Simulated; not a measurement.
# Zn2CdSe3: what a guessed cell relaxes into

The task: take a trial cell of Zn2CdSe3 to zero force and stress.

Program: an electronic-structure code. Level of theory: DFT PBE, scalar-relativistic, plane waves, PAW. These are calculated values, not measurements.

1 further run of the same task is left out (it didn't finish). Runs told in other sessions of the task aren't counted.

## 1. The starting structure

Symmetry: Cmmm, No. 65, orthorhombic system. The conventional cell has a = 5.666 Å, b = 10.196 Å, c = 4.675 Å, α = 90.00°, β = 90.00°, γ = 90.00°. Around Zn (site symmetry 2/m) lie 6 Se at 2.83 to 2.92 Å and 2 Zn at 2.83 Å. Cd (site symmetry mmm) is surrounded by 10 Se at 3.28 to 3.67 Å and 8 Zn at 3.74 Å. Se (site symmetry m2m) is surrounded by 4 Zn at 2.83 Å and 2 Se at 2.96 Å and 3 Cd at 3.28 to 3.36 Å. Se (site symmetry mmm) has 4 Zn at 2.92 Å and 4 Se at 2.96 Å and 4 Cd at 3.67 Å in its first shell of neighbours.

Coordinates:

```xyz
6
Lattice="2.8328 -5.0981 0.0000 2.8328 5.0981 0.0000 0.0000 0.0000 4.6755" Properties=species:S:1:pos:R:3 pbc="T T T"
Zn    1.4164   -2.5490    2.3377
Zn    1.4164    2.5490    2.3377
Cd    0.0000    0.0000    0.0000
Se    2.8328   -1.8145    0.0000
Se    2.8328    1.8145    0.0000
Se    2.8328    0.0000    2.3377
```

Recipe of the guess: species swapped into a database cell of LaAl2Ag3 (Cmmm, No. 65), with Cd on the La sites, Zn on the Al sites and Se on the Ag sites. Lengths come from tabulated atomic sizes and are only a guess.

## 2. Probe: one point on a coarse mesh

Contents of input.yaml:

```yaml
crystal:
  lattice:
    - [2.83275189, -5.09807819, 0.0]
    - [2.83275189, 5.09807819, 0.0]
    - [0.0, 0.0, 4.67547802]
  atoms:
    - { symbol: Zn, position: [0.5, 0.0, 0.5] }
    - { symbol: Zn, position: [0.0, 0.5, 0.5] }
    - { symbol: Cd, position: [0.0, 0.0, 0.0] }
    - { symbol: Se, position: [0.6779564, 0.3220436, 0.0] }
    - { symbol: Se, position: [0.3220436, 0.6779564, 0.0] }
    - { symbol: Se, position: [0.5, 0.5, 0.5] }
basis:
  ecutwfc: 420
kpoints:
  mp_grid: { grid: [4, 4, 4] }
hamiltonian:
  xc: pbe
scf:
  occupations: { method: gaussian, width: 0.1 }
  lower_state_search: "off"
output:
  forces: true
  stress: true
  eigenvalues: true
```

Launch:

```console
> dft run input.yaml --threads 1 --pin off --max-ram 2560MiB --backend cpu --events-out ev --progress --plain --runs-dir out
```

Standard output, cut to the lines that bear on the results:

```text
Warning: RAYON_NUM_THREADS=1 ignored (pool sized by the plan → 1); use --threads N
[...]
Pseudopotentials: kind: paw
Pseudopotential: Zn, paw, valence charge 12, recommended cutoff 420 eV (normal), Zn.paw
Pseudopotential: Cd, paw, valence charge 20, recommended cutoff 420 eV (normal), Cd.paw
Pseudopotential: Se, paw, valence charge 16, recommended cutoff 420 eV (normal), Se.paw
Functional definition: PBE
[...]
Crystal: 6 atoms, lattice volume = 135.043 Å³
Basis set: ecut = 420 eV, 2651 PW (Γ), exchange–correlation on 80×80×64 points (8 copies of the dense FFT grid, shifted against one another)
Bands: 56, of which v1, the nominal top of the filled ones, is band 46 counted from 1 (45 counted from 0)
Symmetry: 8 space group operations
Space group: Cmmm (ITA 65), of the structure as read, at distance tolerance 5.1e-5 Å
k-points: 21 of 64
[...]
SCF iter   1: F=—  HF=-31297.944802 eV  |F-HF|=—  |Δ(HF+E_count)|=         —  Δρ=5.06e-3  dr2=6.89e-2  ethr=1.77e-3  ⟨swp⟩=6.5  Hψ=4206  notcnv=0  defer=20
[...]
SCF iter   8: F=-31297.931442 eV  HF=-31297.931442 eV  |F-HF|=2.22e-8  |Δ(HF+E_count)|=   2.72e-8  Δρ=4.41e-6  dr2=3.72e-8  ethr=1.09e-10  ⟨swp⟩=8.9  Hψ=5097  notcnv=0
[...]
SCF converged after 8 iterations
Free energy (F): -31297.931442 eV
[...]
E sigma→0 (E₀):  -31297.917836 eV
Entropy (-TS):   -0.027212 eV (-4.535 meV/atom)
Fermi energy:    9.097664 eV
[...]
--- Forces (eV/Å), atoms counted from 1 ---
  atom   1  Zn    -0.00000000    -0.00000000     0.00000000
  atom   2  Zn     0.00000000     0.00000000     0.00000000
  atom   3  Cd     0.00000000     0.00000000     0.00000000
  atom   4  Se     0.00000000    -0.12378785     0.00000000
  atom   5  Se     0.00000000     0.12378785     0.00000000
  atom   6  Se    -0.00000000     0.00000000     0.00000000
[...]
--- Stress (GPa, compression-positive) ---
       -0.850231       0.000000       0.000000
        0.000000       0.535837       0.000000
        0.000000       0.000000      -1.804555
  P = ⅓ Tr σ = -0.7063 GPa (-7.063 kbar)
--- Band table (eV; the first three rows and the last of 21) ---
[...]
```

Wall time 9.9 s (1 thread of Arm Neoverse V1, shared host); peak memory 0.46 GiB.

From the probe: pressure -0.7 GPa, largest force 0.12 eV/Å, gap on this mesh none (metal). The coarse relaxation is skipped.

## 3. Full relaxation

Edit input.yaml of step 2 so:

```diff
@@ -15,3 +15,3 @@
 kpoints:
-  mp_grid: { grid: [4, 4, 4] }
+  mp_grid: { grid: [8, 8, 8] }
 hamiltonian:
@@ -20,3 +20,2 @@
   occupations: { method: gaussian, width: 0.1 }
-  lower_state_search: "off"
 output:
@@ -25 +24,6 @@
   eigenvalues: true
+relax:
+  adjacent_minimum: "off"
+  f_tol: 0.01
+  max_steps: 80
+  cell: { stress_tol: 0.05 }
```

Launch:

```console
> dft run input.yaml --threads 1 --pin off --max-ram 2560MiB --backend cpu --events-out ev --progress --plain --runs-dir out
```

Standard output:

```text
Warning: RAYON_NUM_THREADS=1 ignored (pool sized by the plan → 1); use --threads N
Engine: dft, aarch64-unknown-linux-gnu
Pseudopotentials: kind: paw
Pseudopotential: Zn, paw, valence charge 12, recommended cutoff 420 eV (normal), Zn.paw
Pseudopotential: Cd, paw, valence charge 20, recommended cutoff 420 eV (normal), Cd.paw
Pseudopotential: Se, paw, valence charge 16, recommended cutoff 420 eV (normal), Se.paw
Functional definition: PBE
  parameter kappa = 0.804
  parameter beta = 0.06672455060314922
  exchange = pbe_x(kappa = kappa, mu = beta*pi^2/3)
  correlation = pbe_c(beta = beta)
Crystal: 6 atoms, lattice volume = 135.043 Å³
Basis set: ecut = 420 eV, 2651 PW (Γ), exchange–correlation on 80×80×64 points (8 copies of the dense FFT grid, shifted against one another)
Bands: 56, of which v1, the nominal top of the filled ones, is band 46 counted from 1 (45 counted from 0)
Symmetry: 8 space group operations
Space group: Cmmm (ITA 65), of the structure as read, at distance tolerance 5.1e-5 Å
k-points: 105 of 512
Non-local potential: Zn, projectors of the file, l = 0: 2, l = 1: 2, l = 2: 3, l = 3: 1
Non-local potential: Cd, projectors of the file, l = 0: 3, l = 1: 2, l = 2: 2, l = 3: 1
Non-local potential: Se, projectors of the file, l = 0: 2, l = 1: 2, l = 2: 3, l = 3: 1
PAW form: soft (Blöchl's): semilocal exchange-correlation on the pseudo side does not see the compensation charge
PAW one-centre angular grid: Zn, 590 points (default); XC on 64 Gauss nodes
PAW one-centre angular grid: Cd, 590 points (default); XC on 64 Gauss nodes
PAW one-centre angular grid: Se, 590 points (default); XC on 64 Gauss nodes
Initial density: superposition of atomic densities (neutral atoms: chi_scale 0, normalization atom), corrected by the library's trained network
Initial wavefunctions: pseudopotential atomic-orbital guess
Functional: x = pbe(κ = 0.804, μ = 0.2195149727645171), c = pbe(β = 0.06672455060314922)
SCF iter   1: F=—  HF=-31298.022376 eV  |F-HF|=—  |Δ(HF+E_count)|=         —  Δρ=4.45e-3  dr2=4.60e-2  ethr=1.77e-3  ⟨swp⟩=6.5  Hψ=21008  notcnv=0  defer=116
preconditioner: auto → LDOS  [metal: Δε(μ)=0.004 eV  Ē_g=10.325 eV  σ=0.100 eV  W_gap=0.02  n_scr=40 (ndim 8)  ℏωp=23.5 eV  f_vac=0.021  D(μ)=5.30/eV (n_scr^D=44)  β→1.0]
SCF iter   2: F=—  HF=-31298.015022 eV  |F-HF|=—  |Δ(HF+E_count)|=   7.35e-3  Δρ=1.50e-3  dr2=3.42e-3  ethr=5.00e-5  ⟨swp⟩=2.2  Hψ=9354  notcnv=0  defer=156
SCF iter   3: F=—  HF=-31298.015512 eV  |F-HF|=—  |Δ(HF+E_count)|=   4.90e-4  Δρ=1.48e-3  dr2=1.90e-3  ethr=3.71e-6  ⟨swp⟩=2.0  Hψ=8561  notcnv=0  defer=156
SCF iter   4: F=—  HF=-31298.014662 eV  |F-HF|=—  |Δ(HF+E_count)|=   8.49e-4  Δρ=5.48e-4  dr2=3.57e-4  ethr=2.06e-6  ⟨swp⟩=2.0  Hψ=7493  notcnv=0  defer=156
SCF iter   5: F=—  HF=-31298.014549 eV  |F-HF|=—  |Δ(HF+E_count)|=   1.14e-4  Δρ=9.81e-5  dr2=2.93e-5  ethr=3.88e-7  ⟨swp⟩=2.0  Hψ=7182  notcnv=0  defer=156
SCF iter   6: F=—  HF=-31298.014488 eV  |F-HF|=—  |Δ(HF+E_count)|=   6.07e-5  Δρ=3.91e-5  dr2=2.67e-6  ethr=3.19e-8  ⟨swp⟩=2.0  Hψ=7999  notcnv=0  defer=156
SCF iter   7: F=—  HF=-31298.014488 eV  |F-HF|=—  |Δ(HF+E_count)|=   2.99e-7  Δρ=1.19e-5  dr2=3.21e-7  ethr=2.90e-9  ⟨swp⟩=2.0  Hψ=10286  notcnv=0  defer=156
SCF iter   8: F=-31298.014488 eV  HF=-31298.014488 eV  |F-HF|=3.75e-9  |Δ(HF+E_count)|=  6.55e-10  Δρ=3.67e-6  dr2=2.11e-8  ethr=1.09e-10  ⟨swp⟩=8.8  Hψ=24811  notcnv=0
SCF 1 converged in 8 iterations: F = -31298.014488 eV  dr2 = 2.11e-8
relax step   1: F+E_penalty+E_count = -31298.01448755 eV  Δ(F+E_penalty+E_count) = +0.000e0 eV  max|allowed force component| = 1.062e-1 eV/Å  Δτ_max = 0.0000 Å  P = -0.890 GPa  Ω = 135.043 Å³  (8 SCF iters, dr2 threshold 1.00e-7 eV, accepted)
[... from here on, the SCF cycles and remarks between the steps are left out ...]
relax step   2: F+E_penalty+E_count = -31298.06258836 eV  Δ(F+E_penalty+E_count) = -4.810e-2 eV  max|allowed force component| = 6.861e-2 eV/Å  Δτ_max = 0.0331 Å  P = +0.133 GPa  Ω = 132.754 Å³  energy of the carried Pulay correction = +6.077e-4 eV  (7 SCF iters, dr2 threshold 6.00e-7 eV, accepted)
relax step   3: F+E_penalty+E_count = -31298.15581288 eV  Δ(F+E_penalty+E_count) = -9.322e-2 eV  max|allowed force component| = 1.967e-1 eV/Å  Δτ_max = 0.0662 Å  P = +1.515 GPa  Ω = 132.052 Å³  energy of the carried Pulay correction = +7.960e-4 eV  (8 SCF iters, dr2 threshold 6.00e-7 eV, accepted)
relax step   4: F+E_penalty+E_count = -31298.41929308 eV  Δ(F+E_penalty+E_count) = -2.635e-1 eV  max|allowed force component| = 2.798e-1 eV/Å  Δτ_max = 0.0075 Å  P = +1.928 GPa  Ω = 134.225 Å³  energy of the carried Pulay correction = +2.158e-4 eV  (8 SCF iters, dr2 threshold 6.00e-7 eV, accepted)
relax step   5: F+E_penalty+E_count = -31298.73086949 eV  Δ(F+E_penalty+E_count) = -3.116e-1 eV  max|allowed force component| = 1.939e-1 eV/Å  Δτ_max = 0.0261 Å  P = +2.113 GPa  Ω = 136.718 Å³  energy of the carried Pulay correction = -4.382e-4 eV  (9 SCF iters, dr2 threshold 6.00e-7 eV, accepted)
relax step   6: F+E_penalty+E_count = -31298.90456602 eV  Δ(F+E_penalty+E_count) = -1.737e-1 eV  max|allowed force component| = 2.042e-2 eV/Å  Δτ_max = 0.0443 Å  P = +0.864 GPa  Ω = 141.749 Å³  energy of the carried Pulay correction = -1.723e-3 eV  (9 SCF iters, dr2 threshold 6.00e-7 eV, accepted)
relax step   7: F+E_penalty+E_count = -31298.88224855 eV  Δ(F+E_penalty+E_count) = +2.232e-2 eV  max|allowed force component| = 8.240e-2 eV/Å  Δτ_max = 0.0623 Å  P = +0.816 GPa  Ω = 143.095 Å³  energy of the carried Pulay correction = -2.058e-3 eV  (9 SCF iters, dr2 threshold 6.00e-7 eV, rejected (line search))
relax step   8: F+E_penalty+E_count = -31298.94076662 eV  Δ(F+E_penalty+E_count) = -3.620e-2 eV  max|allowed force component| = 3.867e-2 eV/Å  Δτ_max = 0.0204 Å  P = +0.294 GPa  Ω = 143.717 Å³  energy of the carried Pulay correction = -2.213e-3 eV  (15 SCF iters, accepted)
relax step   9: F+E_penalty+E_count = -31298.95715125 eV  Δ(F+E_penalty+E_count) = -1.638e-2 eV  max|allowed force component| = 5.075e-2 eV/Å  Δτ_max = 0.0509 Å  P = -0.227 GPa  Ω = 144.789 Å³  energy of the carried Pulay correction = -2.477e-3 eV  (8 SCF iters, dr2 threshold 6.00e-7 eV, accepted)
relax step  10: F+E_penalty+E_count = -31298.97197484 eV  Δ(F+E_penalty+E_count) = -1.482e-2 eV  max|allowed force component| = 1.127e-1 eV/Å  Δτ_max = 0.0782 Å  P = -0.487 GPa  Ω = 144.339 Å³  energy of the carried Pulay correction = -2.366e-3 eV  (9 SCF iters, dr2 threshold 5.14e-7 eV, accepted)
relax step  11: F+E_penalty+E_count = -31299.09823720 eV  Δ(F+E_penalty+E_count) = -1.263e-1 eV  max|allowed force component| = 5.707e-1 eV/Å  Δτ_max = 0.1963 Å  P = -1.189 GPa  Ω = 142.626 Å³  energy of the carried Pulay correction = -1.942e-3 eV  (7 SCF iters, dr2 threshold 6.00e-7 eV, accepted)
relax step  12: F+E_penalty+E_count = -31299.41716949 eV  Δ(F+E_penalty+E_count) = -3.189e-1 eV  max|allowed force component| = 8.908e-1 eV/Å  Δτ_max = 0.1944 Å  P = -0.947 GPa  Ω = 140.696 Å³  energy of the carried Pulay correction = -1.458e-3 eV  (8 SCF iters, dr2 threshold 6.00e-7 eV, accepted)
relax step  13: F+E_penalty+E_count = -31299.65929246 eV  Δ(F+E_penalty+E_count) = -2.421e-1 eV  max|allowed force component| = 5.326e-1 eV/Å  Δτ_max = 0.1946 Å  P = +0.875 GPa  Ω = 136.823 Å³  energy of the carried Pulay correction = -4.656e-4 eV  (8 SCF iters, dr2 threshold 6.00e-7 eV, accepted)
relax step  14: F+E_penalty+E_count = -31299.87883655 eV  Δ(F+E_penalty+E_count) = -2.195e-1 eV  max|allowed force component| = 2.753e-1 eV/Å  Δτ_max = 0.1486 Å  P = +4.218 GPa  Ω = 134.271 Å³  energy of the carried Pulay correction = +2.037e-4 eV  (7 SCF iters, dr2 threshold 6.00e-7 eV, accepted)
relax step  15: F+E_penalty+E_count = -31300.01428780 eV  Δ(F+E_penalty+E_count) = -1.355e-1 eV  max|allowed force component| = 6.223e-1 eV/Å  Δτ_max = 0.0111 Å  P = +2.020 GPa  Ω = 138.801 Å³  energy of the carried Pulay correction = -9.758e-4 eV  (7 SCF iters, dr2 threshold 6.00e-7 eV, accepted)
relax step  16: F+E_penalty+E_count = -31300.09289118 eV  Δ(F+E_penalty+E_count) = -7.860e-2 eV  max|allowed force component| = 3.755e-1 eV/Å  Δτ_max = 0.1923 Å  P = -1.591 GPa  Ω = 152.377 Å³  energy of the carried Pulay correction = -4.289e-3 eV  (8 SCF iters, dr2 threshold 6.00e-7 eV, accepted)
relax step  17: F+E_penalty+E_count = -31300.15755370 eV  Δ(F+E_penalty+E_count) = -6.466e-2 eV  max|allowed force component| = 4.502e-2 eV/Å  Δτ_max = 0.0428 Å  P = +0.204 GPa  Ω = 145.783 Å³  energy of the carried Pulay correction = -2.720e-3 eV  (7 SCF iters, dr2 threshold 6.00e-7 eV, accepted)
relax step  18: F+E_penalty+E_count = -31300.16222479 eV  Δ(F+E_penalty+E_count) = -4.671e-3 eV  max|allowed force component| = 1.076e-2 eV/Å  Δτ_max = 0.0303 Å  P = +0.008 GPa  Ω = 146.899 Å³  energy of the carried Pulay correction = -2.990e-3 eV  (7 SCF iters, dr2 threshold 5.09e-7 eV, accepted)
relax step  19: F+E_penalty+E_count = -31300.16244222 eV  Δ(F+E_penalty+E_count) = -2.174e-4 eV  max|allowed force component| = 6.434e-4 eV/Å  Δτ_max = 0.0084 Å  P = +0.002 GPa  Ω = 147.092 Å³  energy of the carried Pulay correction = -3.037e-3 eV  (7 SCF iters, dr2 threshold 1.30e-8 eV, accepted)
relax step  20: F+E_penalty+E_count = -31300.22739353 eV  Δ(F+E_penalty+E_count) = -6.495e-2 eV  max|allowed force component| = 1.941e-5 eV/Å  Δτ_max = 0.0000 Å  P = +0.788 GPa  Ω = 147.092 Å³  stress off target by 1.65e0 GPa  SCF on the basis re-selected at this cell (its energy is not comparable with the rows above)  (10 SCF iters)
relax step  21: F+E_penalty+E_count = -31300.24268060 eV  Δ(F+E_penalty+E_count) = -1.529e-2 eV  max|allowed force component| = 2.962e-2 eV/Å  Δτ_max = 0.0042 Å  P = +0.223 GPa  Ω = 148.926 Å³  energy of the carried Pulay correction = -4.850e-4 eV  (6 SCF iters, dr2 threshold 6.00e-7 eV, accepted)
relax step  22: F+E_penalty+E_count = -31300.24442400 eV  Δ(F+E_penalty+E_count) = -1.743e-3 eV  max|allowed force component| = 2.381e-3 eV/Å  Δτ_max = 0.0013 Å  P = -0.029 GPa  Ω = 149.806 Å³  energy of the carried Pulay correction = -7.249e-4 eV  (5 SCF iters, dr2 threshold 6.00e-7 eV, accepted)
relax step  23: F+E_penalty+E_count = -31300.24450002 eV  Δ(F+E_penalty+E_count) = -7.602e-5 eV  max|allowed force component| = 3.368e-4 eV/Å  Δτ_max = 0.0009 Å  P = -0.005 GPa  Ω = 149.703 Å³  energy of the carried Pulay correction = -6.981e-4 eV  (5 SCF iters, dr2 threshold 1.45e-8 eV, accepted)
relax step  24: F+E_penalty+E_count = -31300.24516047 eV  Δ(F+E_penalty+E_count) = -6.605e-4 eV  max|allowed force component| = 2.669e-4 eV/Å  Δτ_max = 0.0000 Å  P = -0.008 GPa  Ω = 149.703 Å³  stress off target by 9.40e-3 GPa  SCF on the basis re-selected at this cell (its energy is not comparable with the rows above)  (8 SCF iters)
basis re-selected at this cell: Δ(F+E_penalty+E_count) = -6.605e-4 eV, ΔP = -0.002 GPa vs the last step (what re-selecting the basis moved, of the pressure what is left beyond the Pulay correction that the steps carried, after the strain that the cell walked since its last selection, with what the two solves' SCF thresholds leave and, on support functions, any second-order correction that the steps lacked; it is no measure of the basis error at this ecutwfc). The dense FFT grid was sized anew with the basis: this SCF ran on 48×48×25 points, the steps before it on 45×45×27, so part of this shift can come from that change (see relax.cell in the input reference). This SCF's stress stands 9.40e-3 GPa from its target on what of the cell is left free (relax.cell.stress_tol is 5.00e-2 GPa) and its largest allowed force component is 2.67e-4 eV/Å (relax.f_tol is 1.00e-2 eV/Å): within both
SCF converged after 8 iterations
Free energy (F): -31300.245160 eV
Harris-Foulkes:  -31300.245160 eV  (|F-HF|=2.55e-11)
Internal energy: -31300.232559 eV  (E = F + TS)
E sigma→0 (E₀):  -31300.238860 eV
Entropy (-TS):   -0.012601 eV (-2.100 meV/atom)
Fermi energy:    7.789695 eV
--- Per-component energies (eV) ---
  E_band       = -1680.860608
  E_kinetic    = 1118.167312
  E_local      = -15118.685558  (includes V_loc(G=0)·N_el)
  E_nonlocal   = -522.499208
  E_hartree    = 7070.143175
  E_xc         = -759.977149
  E_vxc        = -614.956545  (∫ρ·V_xc dr)
  E_paw        = -13476.132941  (= ΣΔE_a)
  E_vpaw       = -683.170664  (= ΣTr[D̂ρ^β])
  E_aug_tail   = -0.002573  (compensation charges beyond the density's cutoff)
  E_ewald      = -9611.245617
  E_smearing   = -0.012601  (= −TS)
  E_closure    = -0.000000  (closes the sum)
  Σ components = -31300.245160   (vs F -31300.245160, Δ=0.00e0)
--- Forces (eV/Å), atoms counted from 1 ---
  atom   1  Zn     0.00000000     0.00000000     0.00000000
  atom   2  Zn     0.00000000    -0.00000000     0.00000000
  atom   3  Cd     0.00000000     0.00000000     0.00000000
  atom   4  Se     0.00000000    -0.00026687     0.00000000
  atom   5  Se     0.00000000     0.00026687     0.00000000
  atom   6  Se     0.00000000     0.00000000     0.00000000
  max |Σ_I F_I| component: 5.42e-20 eV/Å
--- Stress (GPa, compression-positive) ---
       -0.005996       0.000000       0.000000
        0.000000      -0.009398       0.000000
        0.000000       0.000000      -0.007502
  P = ⅓ Tr σ = -0.0076 GPa (-0.076 kbar)
--- Band table (eV; the first three rows and the last of 105) ---
  k-point 0: bands = ["-95.4491", "-56.5453", "-56.5030", "-56.4857", "-40.5034", "-40.5028", "-40.4934", "-40.4934", "-40.4763", "-40.4763", "-40.4567", "-40.4565", "-40.4517", "-40.4505", "-39.1056", "-39.0836", "-39.0742", "-38.9973", "-38.9973", "-6.8481", "-5.8150", "-3.7628", "-1.6439", "-1.4381", "-1.3815", "-1.3423", "-1.2103", "0.0048", "0.1351", "0.3893", "0.4141", "0.5031", "0.6006", "0.6049", "0.6208", "0.6474", "0.6765", "2.0042", "3.1161", "3.1585", "4.8970", "4.9053", "6.1555", "6.9212", "6.9304", "7.0483", "8.3736", "9.4537", "11.0332", "11.2889", "12.0079", "12.5987", "13.3499", "14.0487", "14.1551", "14.6472"]
[... 3 lines left out ...]
--- Relaxed structure (22 steps of the walk, 21 accepted, 2 SCFs on fresh bases) ---
  F+E_penalty+E_count = -31300.24516047 eV   max|allowed force component| = 2.669e-4 eV/Å   (the final SCF, on the basis selected at the relaxed cell)
  cell:  # Å, volume = 149.7026 Å³
    - [3.463487327819946, -5.7979615489403535, 0.0]
    - [3.463487327819946, 5.7979615489403535, 0.0]
    - [0.0, 0.0, 3.727437147185334]
  atoms:
    - { symbol: Zn, position: [0.5, 0.0, 0.5] }
    - { symbol: Zn, position: [0.0, 0.5, 0.5] }
    - { symbol: Cd, position: [3.9698176055363246e-19, -3.9698176055363218e-19, 0.0] }
    - { symbol: Se, position: [0.7845133112478031, 0.2154866887521969, 0.0] }
    - { symbol: Se, position: [0.2154866887521969, 0.7845133112478031, 0.0] }
    - { symbol: Se, position: [0.5, 0.5, 0.5] }
```

Wall time 27 min (1 thread of Arm Neoverse V1, shared host); peak memory 0.85 GiB.

The steps of the relaxation:

| step | energy from step 1 (eV/cell) | largest force component (eV/Å) | pressure (GPa) | volume (Å³) |
| --- | --- | --- | --- | --- |
| 1 | 0.0000 | 0.1062 | -0.89 | 135.04 |
| 2 | -0.0481 | 0.0686 | 0.13 | 132.75 |
| 3 | -0.1413 | 0.1967 | 1.51 | 132.05 |
| 4 | -0.4048 | 0.2798 | 1.93 | 134.23 |
| 5 | -0.7164 | 0.1939 | 2.11 | 136.72 |
| 6 | -0.8901 | 0.0204 | 0.86 | 141.75 |
| 7 | -0.8678 | 0.0824 | 0.82 | 143.09 |
| 8 | -0.9263 | 0.0387 | 0.29 | 143.72 |
| 9 | -0.9427 | 0.0508 | -0.23 | 144.79 |
| 10 | -0.9575 | 0.1127 | -0.49 | 144.34 |
| 11 | -1.0837 | 0.5707 | -1.19 | 142.63 |
| 12 | -1.4027 | 0.8908 | -0.95 | 140.70 |
| 13 | -1.6448 | 0.5326 | 0.88 | 136.82 |
| 14 | -1.8643 | 0.2753 | 4.22 | 134.27 |
| 15 | -1.9998 | 0.6223 | 2.02 | 138.80 |
| 16 | -2.0784 | 0.3755 | -1.59 | 152.38 |
| 17 | -2.1431 | 0.0450 | 0.20 | 145.78 |
| 18 | -2.1477 | 0.0108 | 0.01 | 146.90 |
| 19 | -2.1480 | 0.0006 | 0.00 | 147.09 |
| 20 | -2.2129 | 0.0000 | 0.79 | 147.09 |
| 21 | -2.2282 | 0.0296 | 0.22 | 148.93 |
| 22 | -2.2299 | 0.0024 | -0.03 | 149.81 |
| 23 | -2.2300 | 0.0003 | -0.01 | 149.70 |
| 24 | -2.2307 | 0.0003 | -0.01 | 149.70 |

Step 1 is the start. Steps 20, 24 each repeat the geometry before them on a plane-wave basis chosen anew, so the energy can jump there without any move. Step 7 was tried and not accepted.

Lengths and angles in the start's conventional setting:

|  | before | after | change |
| --- | --- | --- | --- |
| a (Å) | 5.666 | 6.927 | +22.3 % |
| b (Å) | 10.196 | 11.596 | +13.7 % |
| c (Å) | 4.675 | 3.727 | -20.3 % |
| volume (Å³/atom) | 22.51 | 24.95 | +10.9 % |
| shortest distance (Å) | 2.830 | 2.499 | -11.7 % |
| space group (0.01 Å) | Cmmm | Cmmm | same |

Forces and stress were held to the start's 8 operations: a distortion of lower symmetry was not tested.

[end of part 1 of 2]
